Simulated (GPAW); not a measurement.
The system is NbSi.

```
Nb Si
1.0
     0.00000    2.57383    2.57383
     2.57383    0.00000    2.57383
     2.57383    2.57383    0.00000
Nb Si
1 1
Direct
  0.00000 0.00000 0.00000
  0.50000 0.50000 0.50000
```

The cell was built by a generator and needn't be a form met in nature.

| Quantity | Value |
| --- | --- |
| Program | GPAW 26.7.0 |
| Task | relaxation of cell and atoms |
| Functional | LDA |
| Potentials or basis | the program's PAW data sets (release 1.2.1) made for this functional |
| Cutoff | 600 eV |
| Basis | pw |
| k mesh | 8 × 8 × 8 |
| Occupations | fermi-dirac, width 0.05 eV |
| Spin | no spin polarisation |

At the start: pressure -7.4 GPa; volume 17.05 Å³/atom.

Task: Where does the relaxation end?

Result: Over 4 steps the energy falls by 19.9 meV/atom and the volume is 16.24 Å³/atom (-4.8 %); space group Fm-3m (No. 225, to 0.05 Å).

Step by step:
| step | energy change (eV) | largest force (eV/Å) | pressure (GPa) | volume (Å³) |
| --- | --- | --- | --- | --- |
| 1 | 0.0000 | 0.0000 | -7.41 | 34.10 |
| 2 | -0.0224 | 0.0000 | -5.02 | 33.53 |
| 3 | -0.0398 | 0.0000 | 0.28 | 32.42 |
| 4 | -0.0398 | 0.0000 | -0.01 | 32.48 |

Final structure:
```yaml
crystal:
  lattice:
    - [0.00000, 2.53228, 2.53228]
    - [2.53228, 0.00000, 2.53228]
    - [2.53228, 2.53228, 0.00000]
  atoms:
    - { symbol: Nb, position: [0.00000, 0.00000, 0.00000] }
    - { symbol: Si, position: [0.50000, 0.50000, 0.50000] }
```

Caveat: the real-space grid changes only in steps as the cell moves.

The LDA cell relaxation behind this (2 atoms in its input) took 52 s of wall time on one thread of Arm Neoverse V1. The host was shared with other jobs, which can slow a run.
